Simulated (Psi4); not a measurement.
**CsNa (NaCs) at B3LYP/def2-TZVP (core potential, sweep point 3)**

Aim: the vertical ionisation energy of CsNa (NaCs) at B3LYP/def2-TZVP (core potential, sweep point 3), from 2 runs. 

Program for the calculation: Psi4 1.11.

**1. The system as given**

The species is CsNa (2 atoms), meant as a singlet with charge 0. SMILES: `[Na][Cs]`. Geometry: relaxed at PBE0-D4/def2-TZVP.

Bond lengths: Na1–Cs2 3.905 Å.

**2. A single-point energy at B3LYP/def2-TZVP (core potential, sweep point 3)**

The input, job.inp:

```
memory 1.6 GB

molecule system {
  Na     0.000000     0.000000    -0.259290
  Cs     0.000000     0.000000     3.645610
  symmetry c1
}

set {
  puream true
  scf_type pk
  dft_radial_points 99
  dft_spherical_points 590
}

result, w = energy("b3lyp/def2-TZVP", return_wfn=True)
```

Started as:

```console
$ psi4 -i job.inp -o job.out -n 1
```

job.out:

```text
Psi4 1.11 release

   => Loading Basis Set <=

    Name: DEF2-TZVP
    Role: ORBITAL
    Keyword: BASIS

    !!!  WARNING: ECP capability is in beta. Please check occupations closely.  !!!

         ---------------------------------------------------------
                                   SCF
                              RKS Reference
                        1 Threads,   1525 MiB Core
         ---------------------------------------------------------

  ==> Geometry <==

    Molecular point group: c1
    Full point group: C_inf_v

    Geometry (in Angstrom), charge = 0, multiplicity = 1:

       Center              X                  Y                   Z               Mass
    ------------   -----------------  -----------------  -----------------  -----------------
         NA           0.000000000000     0.000000000000    -3.329046876643    22.989769282000
         CS           0.000000000000     0.000000000000     0.575853123357   132.905451961000

  Running in c1 symmetry.

  Rotational constants: A = ************  B =      0.05641  C =      0.05641 [cm^-1]
  Rotational constants: A = ************  B =   1691.03563  C =   1691.03563 [MHz]
  Nuclear repulsion =   13.416103832705067

  Charge       = 0
  Multiplicity = 1
  Electrons    = 20
  Nalpha       = 10
  Nbeta        = 10

  ==> Algorithm <==

  SCF Algorithm Type is PK.
  DIIS enabled.
  MOM disabled.
  Fractional occupation disabled.
  Guess Type is SAD.
  Energy threshold   = 1.00e-06
  Density threshold  = 1.00e-06
  Integral threshold = 1.00e-12

  ==> Primary Basis <==

  Basis Set: DEF2-TZVP
    Blend: DEF2-TZVP
    Number of shells: 23
    Number of basis functions: 61
    Number of Cartesian functions: 67
    Spherical Harmonics?: true
    Max angular momentum: 2

  Core potential: DEF2-TZVP
    Number of shells: 4
    Number of ECP primitives: 10
    Number of ECP core electrons: 46
    Max angular momentum: 3

  ==> DFT Potential <==

   => LibXC <=

    Version 7.1.2

   => Composite Functional: B3LYP <=

    B3LYP Hyb-GGA Exchange-Correlation Functional

    Deriv               =              1
    GGA                 =           TRUE
    Meta                =          FALSE

    Exchange Hybrid     =           TRUE
    MP2 Hybrid          =          FALSE

   => Exchange Functionals <=

    0.0800   Slater exchange
    0.7200         Becke 88

   => Exact (HF) Exchange <=

    0.2000               HF

   => Correlation Functionals <=

    0.1900   Vosko, Wilk & Nusair (VWN5_RPA)
    0.8100   Lee, Yang & Parr

   => LibXC Density Thresholds  <==

    XC_HYB_GGA_XC_B3LYP:  1.00E-15

   => Molecular Quadrature <=

    Radial Scheme          =       TREUTLER
    Pruning Scheme         =           NONE
    Nuclear Scheme         =       TREUTLER

    Blocking Scheme        =         OCTREE
    BS radius alpha        =              1
    Pruning alpha          =              1
    Radial Points          =             99
    Spherical Points       =            590
    Total Points           =         109943
    Total Blocks           =           1093
    Max Points             =            255
    Max Functions          =             61
    Weights Tolerance      =       1.00E-15

  ==> Integral Setup <==

  Using in-core PK algorithm.
   Calculation information:
      Number of atoms:                   2
      Number of AO shells:              23
      Number of primitives:             41
      Number of atomic orbitals:        67
      Number of basis functions:        61

      Integral cutoff                 1.00e-12
      Number of threads:                 1

  Performing in-core PK
  Using 3577772 doubles for integral storage.
  We computed 37037 shell quartets total.
  Whereas there are 38226 unique shell quartets.

  ==> DiskJK: Disk-Based J/K Matrices <==

    J tasked:                  Yes
    K tasked:                  Yes
    wK tasked:                  No
    Memory [MiB]:              989
    Schwarz Cutoff:          1E-12

  Cached 100.0% of DFT collocation blocks in 0.152 [GiB].

  Minimum eigenvalue in the overlap matrix is 2.1980392915E-03.
  Reciprocal condition number of the overlap matrix is 5.6681396172E-04.
    Using symmetric orthogonalization.

  ==> Pre-Iterations <==

  SCF Guess: Superposition of Atomic Densities via on-the-fly atomic UHF (no occupation information).

   -------------------------
    Irrep   Nso     Nmo
   -------------------------
     A         61      61
   -------------------------
    Total      61      61
   -------------------------

  ==> Iterations <==

                        Total Energy        Delta E     RMS |[F,P]|

   @RKS iter SAD:  -182.02750575126609   -1.82028e+02   0.00000e+00
   @RKS iter   1:  -182.43017057866234   -4.02665e-01   2.71763e-03 ADIIS/DIIS
   @RKS iter   2:  -182.44575588193740   -1.55853e-02   2.08738e-03 ADIIS/DIIS
   @RKS iter   3:  -182.46180271030403   -1.60468e-02   2.22936e-04 ADIIS/DIIS
   @RKS iter   4:  -182.46207182613779   -2.69116e-04   1.24619e-04 ADIIS/DIIS
   @RKS iter   5:  -182.46217819679362   -1.06371e-04   2.62034e-05 DIIS
   @RKS iter   6:  -182.46218070846240   -2.51167e-06   6.85459e-06 DIIS
   @RKS iter   7:  -182.46218101035319   -3.01891e-07   7.33163e-07 DIIS
  Energy and wave function converged.

  ==> Post-Iterations <==

   Electrons on quadrature grid:
      Ntotal   =   20.0000003941 ; deviation = 3.941e-07

    Orbital Energies [Eh]
    ---------------------

    Doubly Occupied:

       1A    -38.451990     2A     -2.188250     3A     -1.120047
       4A     -1.119862     5A     -1.119862     6A     -1.065509
       7A     -0.541699     8A     -0.541699     9A     -0.539058
      10A     -0.107865

    Virtual:

      11A     -0.051253    12A     -0.019334    13A     -0.019334
      14A     -0.008958    15A     -0.007453    16A     -0.007453
      17A      0.001261    18A      0.002789    19A      0.002789
      20A      0.019134    21A      0.040145    22A      0.040145
      23A      0.044010    24A      0.047816    25A      0.047816
      26A      0.050712    27A      0.050712    28A      0.058701
      29A      0.089382    30A      0.159935    31A      0.174464
      32A      0.174464    33A      0.207941    34A      0.207941
      35A      0.217890    36A      0.217890    37A      0.248706
      38A      0.279751    39A      0.279751    40A      0.339109
      41A      0.339109    42A      0.356207    43A      0.356207
      44A      0.358757    45A      0.478389    46A      0.503298
      47A      1.050617    48A      1.050620    49A      1.068491
      50A      1.068491    51A      1.108147    52A      1.222483
      53A      1.222483    54A      1.270869    55A      3.507399
      56A      5.702686    57A      5.702693    58A      5.710208
      59A      5.710208    60A      5.726227    61A     19.517960

    Final Occupation by Irrep:
              A
    DOCC [    10 ]
    NA   [    10 ]
    NB   [    10 ]

  @RKS Final Energy:  -182.46218101035319

   => Energetics <=

    Nuclear Repulsion Energy =             13.4161038327050672
    One-Electron Energy =                -288.0042149762051622
    Two-Electron Energy =                 106.3486493432924931
    DFT Exchange-Correlation Energy =     -14.2227192101455966
    Empirical Dispersion Energy =           0.0000000000000000
    VV10 Nonlocal Energy =                  0.0000000000000000
    Total Energy =                       -182.4621810103531914

Computation Completed

Properties will be evaluated at   0.000000,   0.000000,   0.000000 [a0]

Properties computed using the SCF density matrix

 Multipole Moments:

 ------------------------------------------------------------------------------------
     Multipole            Electronic (a.u.)      Nuclear  (a.u.)        Total (a.u.)
 ------------------------------------------------------------------------------------

 L = 1.  Multiply by 2.5417464519 to convert [e a0] to [Debye]
 Dipole X            :          0.0000000            0.0000000            0.0000000
 Dipole Y            :         -0.0000000            0.0000000           -0.0000000
 Dipole Z            :         61.0592003          -59.4070132            1.6521871
 Magnitude           :                                                    1.6521871

 ------------------------------------------------------------------------------------

	total time  =          3 seconds =       0.05 minutes

    Psi4 run time: 0:00:03.78
```

Wall time 5.4 s (1 thread of Intel Xeon at 2.70GHz, shared host); peak memory 0.39 GiB.

**3. The doublet cation**

The input, job.dat:

```
memory 1.6 GB

molecule mol {
  1 2
  Na     0.000000     0.000000    -0.259290
  Cs     0.000000     0.000000     3.645610
  units angstrom
  symmetry c1
}

set reference uks
set puream true
set scf_type pk
set dft_radial_points 99
set dft_spherical_points 590
set maxiter 100

energy('b3lyp/def2-TZVP')
print_variables()
```

Started as:

```console
$ psi4 job.dat job.out -n 1
```

job.out:

```text
Psi4 1.11 release

   => Loading Basis Set <=

    Name: DEF2-TZVP
    Role: ORBITAL
    Keyword: BASIS

    !!!  WARNING: ECP capability is in beta. Please check occupations closely.  !!!

         ---------------------------------------------------------
                                   SCF
                              UKS Reference
                        1 Threads,   1525 MiB Core
         ---------------------------------------------------------

  ==> Geometry <==

    Molecular point group: c1
    Full point group: C_inf_v

    Geometry (in Angstrom), charge = 1, multiplicity = 2:

       Center              X                  Y                   Z               Mass
    ------------   -----------------  -----------------  -----------------  -----------------
         NA           0.000000000000     0.000000000000    -3.329046876643    22.989769282000
         CS           0.000000000000     0.000000000000     0.575853123357   132.905451961000

  Running in c1 symmetry.

  Rotational constants: A = ************  B =      0.05641  C =      0.05641 [cm^-1]
  Rotational constants: A = ************  B =   1691.03563  C =   1691.03563 [MHz]
  Nuclear repulsion =   13.416103832705067

  Charge       = 1
  Multiplicity = 2
  Electrons    = 19
  Nalpha       = 10
  Nbeta        = 9

  ==> Algorithm <==

  SCF Algorithm Type is PK.
  DIIS enabled.
  MOM disabled.
  Fractional occupation disabled.
  Guess Type is SAD.
  Energy threshold   = 1.00e-06
  Density threshold  = 1.00e-06
  Integral threshold = 1.00e-12

  ==> Primary Basis <==

  Basis Set: DEF2-TZVP
    Blend: DEF2-TZVP
    Number of shells: 23
    Number of basis functions: 61
    Number of Cartesian functions: 67
    Spherical Harmonics?: true
    Max angular momentum: 2

  Core potential: DEF2-TZVP
    Number of shells: 4
    Number of ECP primitives: 10
    Number of ECP core electrons: 46
    Max angular momentum: 3

  ==> DFT Potential <==

   => LibXC <=

    Version 7.1.2

   => Composite Functional: B3LYP <=

    B3LYP Hyb-GGA Exchange-Correlation Functional

    Deriv               =              1
    GGA                 =           TRUE
    Meta                =          FALSE

    Exchange Hybrid     =           TRUE
    MP2 Hybrid          =          FALSE

   => Exchange Functionals <=

    0.0800   Slater exchange
    0.7200         Becke 88

   => Exact (HF) Exchange <=

    0.2000               HF

   => Correlation Functionals <=

    0.1900   Vosko, Wilk & Nusair (VWN5_RPA)
    0.8100   Lee, Yang & Parr

   => LibXC Density Thresholds  <==

    XC_HYB_GGA_XC_B3LYP:  1.00E-15

   => Molecular Quadrature <=

    Radial Scheme          =       TREUTLER
    Pruning Scheme         =           NONE
    Nuclear Scheme         =       TREUTLER

    Blocking Scheme        =         OCTREE
    BS radius alpha        =              1
    Pruning alpha          =              1
    Radial Points          =             99
    Spherical Points       =            590
    Total Points           =         109943
    Total Blocks           =           1093
    Max Points             =            255
    Max Functions          =             61
    Weights Tolerance      =       1.00E-15

  ==> Integral Setup <==

  Using in-core PK algorithm.
   Calculation information:
      Number of atoms:                   2
      Number of AO shells:              23
      Number of primitives:             41
      Number of atomic orbitals:        67
      Number of basis functions:        61

      Integral cutoff                 1.00e-12
      Number of threads:                 1

  Performing in-core PK
  Using 3577772 doubles for integral storage.
  We computed 37037 shell quartets total.
  Whereas there are 38226 unique shell quartets.

  ==> DiskJK: Disk-Based J/K Matrices <==

    J tasked:                  Yes
    K tasked:                  Yes
    wK tasked:                  No
    Memory [MiB]:              989
    Schwarz Cutoff:          1E-12

  Cached 100.0% of DFT collocation blocks in 0.152 [GiB].

  Minimum eigenvalue in the overlap matrix is 2.1980392915E-03.
  Reciprocal condition number of the overlap matrix is 5.6681396172E-04.
    Using symmetric orthogonalization.

  ==> Pre-Iterations <==

  SCF Guess: Superposition of Atomic Densities via on-the-fly atomic UHF (no occupation information).

   -------------------------
    Irrep   Nso     Nmo
   -------------------------
     A         61      61
   -------------------------
    Total      61      61
   -------------------------

  ==> Iterations <==

                        Total Energy        Delta E     RMS |[F,P]|

   @UKS iter SAD:  -182.02750575126609   -1.82028e+02   0.00000e+00
   @UKS iter   1:  -182.28499262154693   -2.57487e-01   1.90604e-03 ADIIS/DIIS
   @UKS iter   2:  -182.30199689702658   -1.70043e-02   7.38177e-04 ADIIS/DIIS
   @UKS iter   3:  -182.30377252315498   -1.77563e-03   8.38764e-05 DIIS
   @UKS iter   4:  -182.30380947361331   -3.69505e-05   5.15163e-05 DIIS
   @UKS iter   5:  -182.30381655957686   -7.08596e-06   3.55048e-06 DIIS
   @UKS iter   6:  -182.30381663985776   -8.02809e-08   1.10085e-06 DIIS
   @UKS iter   7:  -182.30381664444582   -4.58806e-09   5.01689e-07 DIIS
  Energy and wave function converged.

  ==> Post-Iterations <==

   Electrons on quadrature grid:
      Nalpha   =   10.0000001996 ; deviation = 1.996e-07
      Nbeta    =    9.0000001925 ; deviation = 1.925e-07
      Ntotal   =   19.0000003922 ; deviation = 3.922e-07

   @Spin Contamination Metric:   5.089749496E-05
   @S^2 Expected:                7.500000000E-01
   @S^2 Observed:                7.500508975E-01
   @S   Expected:                5.000000000E-01
   @S   Observed:                5.000000000E-01

    Orbital Energies [Eh]
    ---------------------

    Alpha Occupied:

       1A    -38.634712     2A     -2.371543     3A     -1.302868
       4A     -1.302592     5A     -1.302592     6A     -1.224759
       7A     -0.699253     8A     -0.699253     9A     -0.698894
      10A     -0.270131

    Alpha Virtual:

      11A     -0.170460    12A     -0.150909    13A     -0.150909
      14A     -0.131005    15A     -0.118186    16A     -0.118186
      17A     -0.112955    18A     -0.110948    19A     -0.110948
      20A     -0.081175    21A     -0.081175    22A     -0.068202
      23A     -0.049090    24A     -0.044487    25A     -0.044475
      26A     -0.040112    27A     -0.040112    28A     -0.038799
      29A     -0.008496    30A      0.021757    31A      0.032825
      32A      0.032825    33A      0.057786    34A      0.057787
      35A      0.082683    36A      0.082683    37A      0.115281
      38A      0.139434    39A      0.139434    40A      0.201390
      41A      0.201392    42A      0.215033    43A      0.216882
      44A      0.216882    45A      0.338590    46A      0.354671
      47A      0.878012    48A      0.878012    49A      0.895914
      50A      0.895914    51A      0.938301    52A      1.050527
      53A      1.050527    54A      1.097936    55A      3.326884
      56A      5.520734    57A      5.520740    58A      5.528262
      59A      5.528262    60A      5.544406    61A     19.358860

    Beta Occupied:

       1A    -38.633071     2A     -2.368408     3A     -1.300564
       4A     -1.300564     5A     -1.300422     6A     -1.223243
       7A     -0.698471     8A     -0.698471     9A     -0.696583

    Beta Virtual:

      10A     -0.207664    11A     -0.166176    12A     -0.133846
      13A     -0.133846    14A     -0.119900    15A     -0.119675
      16A     -0.119675    17A     -0.110490    18A     -0.110490
      19A     -0.105264    20A     -0.074281    21A     -0.074281
      22A     -0.064301    23A     -0.044530    24A     -0.042707
      25A     -0.042701    26A     -0.036639    27A     -0.036639
      28A     -0.034908    29A     -0.002888    30A      0.040453
      31A      0.051962    32A      0.051962    33A      0.078452
      34A      0.078456    35A      0.091092    36A      0.091092
      37A      0.121361    38A      0.144364    39A      0.144364
      40A      0.199864    41A      0.199864    42A      0.216961
      43A      0.216961    44A      0.219425    45A      0.342013
      46A      0.358638    47A      0.881692    48A      0.881693
      49A      0.900350    50A      0.900350    51A      0.942324
      52A      1.057225    53A      1.057225    54A      1.106230
      55A      3.333664    56A      5.522018    57A      5.522025
      58A      5.529737    59A      5.529737    60A      5.545898
      61A     19.354199

    Final Occupation by Irrep:
              A
    DOCC [     9 ]
    SOCC [     1 ]
    NA   [    10 ]
    NB   [     9 ]

  @UKS Final Energy:  -182.30381664444582

   => Energetics <=

    Nuclear Repulsion Energy =             13.4161038327050672
    One-Electron Energy =                -284.6226357838490912
    Two-Electron Energy =                 103.0321353950649552
    DFT Exchange-Correlation Energy =     -14.1294200883667322
    Empirical Dispersion Energy =           0.0000000000000000
    VV10 Nonlocal Energy =                  0.0000000000000000
    Total Energy =                       -182.3038166444458170

  UHF NO Occupations:
  HONO-2 :    8  A 1.9999981
  HONO-1 :    9  A 1.9999803
  HONO-0 :   10  A 1.0000000
  LUNO+0 :   11  A 0.0000197
  LUNO+1 :   12  A 0.0000019
  LUNO+2 :   13  A 0.0000019
  LUNO+3 :   14  A 0.0000008

Computation Completed

Properties will be evaluated at   0.000000,   0.000000,   0.000000 [a0]

Properties computed using the SCF density matrix

 Multipole Moments:

 ------------------------------------------------------------------------------------
     Multipole            Electronic (a.u.)      Nuclear  (a.u.)        Total (a.u.)
 ------------------------------------------------------------------------------------

 L = 1.  Multiply by 2.5417464519 to convert [e a0] to [Debye]
 Dipole X            :         -0.0000000            0.0000000           -0.0000000
 Dipole Y            :          0.0000000            0.0000000            0.0000000
 Dipole Z            :         58.4664271          -59.4070132           -0.9405861
 Magnitude           :                                                    0.9405861

 ------------------------------------------------------------------------------------

	total time  =          4 seconds =       0.07 minutes

  Variable Map:
  ----------------------------------------------------------------------------
  "CURRENT ENERGY"              =>    -182.303816644446
  "CURRENT REFERENCE ENERGY"    =>    -182.303816644446
  "DD SOLVATION ENERGY"         =>       0.000000000000
  "DFT FUNCTIONAL TOTAL ENERGY" =>    -182.303816644446
  "DFT TOTAL ENERGY"            =>    -182.303816644446
  "DFT VV10 ENERGY"             =>       0.000000000000
  "DFT XC ENERGY"               =>     -14.129420088367
  "GRID ELECTRONS ALPHA"        =>      10.000000199645
  "GRID ELECTRONS BETA"         =>       9.000000192522
  "GRID ELECTRONS TOTAL"        =>      19.000000392167
  "NUCLEAR REPULSION ENERGY"    =>      13.416103832705
  "ONE-ELECTRON ENERGY"         =>    -284.622635783849
  "PCM POLARIZATION ENERGY"     =>       0.000000000000
  "PE ENERGY"                   =>       0.000000000000
  "SCF ITERATION ENERGY"        =>    -182.303816644446
  "SCF ITERATIONS"              =>       7.000000000000
  "SCF TOTAL ENERGY"            =>    -182.303816644446
  "TWO-ELECTRON ENERGY"         =>     103.032135395065
  "XC GRID RADIAL POINTS"       =>      99.000000000000
  "XC GRID SPHERICAL POINTS"    =>     590.000000000000
  "XC GRID TOTAL POINTS"        =>  109943.000000000000

  Array Variable Map:
  ----------------------------------------------------------------------------
  "CURRENT DIPOLE"              =>      -0.000000000062 ... -0.940586097197 1 by 3
  "SCF DIPOLE"                  =>      -0.000000000062 ... -0.940586097197 1 by 3
  "SCF TOTAL ENERGIES"          =>    -182.027505751266 ... -182.303816644446 1 by 8

    Psi4 run time: 0:00:04.71
```

Wall time 7.2 s (1 thread of Intel Xeon at 2.70GHz, shared host); peak memory 0.39 GiB.

**4. Outcome**

Level: B3LYP/def2-TZVP (core potential, sweep point 3).

| quantity | value |
| --- | --- |
| singlet CsNa: total energy | -182.46218 Eh |
| singlet CsNa: dipole moment | 4.20 D |
| singlet CsNa: HOMO energy | -2.94 eV |
| singlet CsNa: LUMO energy | -1.39 eV |
| singlet CsNa: HOMO–LUMO gap | 1.54 eV |
| doublet cation: total energy | -182.30382 Eh |
| doublet cation: HOMO energy (highest over α and β) | -7.35 eV |
| doublet cation: LUMO energy (lowest over α and β) | -5.65 eV |
| doublet cation: ⟨S²⟩ | 0.750 |
| vertical ionisation energy (to the doublet cation) | 4.309 eV |

What this shows: Removing an electron at fixed nuclei costs 4.31 eV (416 kJ/mol). The negative HOMO energy of the first species, 2.94 eV, lies 1.37 eV below that difference.
